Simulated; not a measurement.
# AlV3N4: the cost of one run

Method: DFT PBE, scalar-relativistic, plane waves, PAW.

4 further runs of the same task are left out: 4 set aside as unsound or not needed.

**1. Starting point**

The structure is cubic, space group P-43m (No. 215). The conventional cell has a = 4.511 Å, b = 4.511 Å, c = 4.511 Å, α = 90.00°, β = 90.00°, γ = 90.00°. Al (site symmetry -43m) has 4 N at 1.91 Å as nearest neighbours. Ga (site symmetry -42m) is surrounded by 4 N at 1.97 Å. Around N (site symmetry 3m) lie 1 Al at 1.91 Å and 3 Ga at 1.97 Å.

As a file:

```
Al Ga N
1.0
     4.51143    0.00000    0.00000
     0.00000    4.51143    0.00000
     0.00000    0.00000    4.51143
Al Ga N
1 3 4
Direct
  0.00000 0.00000 0.00000
  0.50000 0.50000 0.00000
  0.50000 0.00000 0.50000
  0.00000 0.50000 0.50000
  0.75574 0.75574 0.24426
  0.75574 0.24426 0.75574
  0.24426 0.75574 0.75574
  0.24426 0.24426 0.24426
```

It goes back to an entry of the Materials Project, which need not be the stable form.

It is the result of an earlier relaxation at this level (volume 11.48 Å³/atom; gap on the mesh: 2.15 eV).

**2. Swap Ga → V**

The start of AlV3N4: fractional positions of relaxed AlGa3N4, cell scaled by 1.076, a guess from tabulated radii. Atoms that may carry a moment start with parallel spins.

**3. Probe: one point at the start (AlV3N4)**

Contents of input.yaml:

```yaml
crystal:
  lattice:
    - [4.8539181738, 0.0, 0.0]
    - [0.0, 4.8539181738, 0.0]
    - [0.0, 0.0, 4.8539181738]
  atoms:
    - { symbol: Al, position: [0.0, 0.0, 0.0] }
    - { symbol: V, position: [0.5, 0.5, 0.0], spin: 2.0 }
    - { symbol: V, position: [0.5, 0.0, 0.5], spin: 2.0 }
    - { symbol: V, position: [0.0, 0.5, 0.5], spin: 2.0 }
    - { symbol: "N", position: [0.7557438355, 0.7557438355, 0.2442561645] }
    - { symbol: "N", position: [0.7557438355, 0.2442561645, 0.7557438355] }
    - { symbol: "N", position: [0.2442561645, 0.7557438355, 0.7557438355] }
    - { symbol: "N", position: [0.2442561645, 0.2442561645, 0.2442561645] }
basis:
  ecutwfc: 420
kpoints:
  mp_grid: { grid: [4, 4, 4] }
hamiltonian:
  xc: pbe
scf:
  occupations: { method: gaussian, width: 0.1 }
  lower_state_search: "off"
output:
  forces: true
  stress: true
  eigenvalues: true
  populations: true
magnetization:
  spin_polarized: true
```

Started as:

```bash
> dft run input.yaml --threads 2 --pin off --max-ram 5120MiB --backend cpu --events-out ev --progress --plain --runs-dir out
```

Q: Estimate wall time and peak memory on 2 threads of AMD EPYC 7R43 (Zen 3), shared host.

About 6.7 s, with a peak of 0.45 GiB.
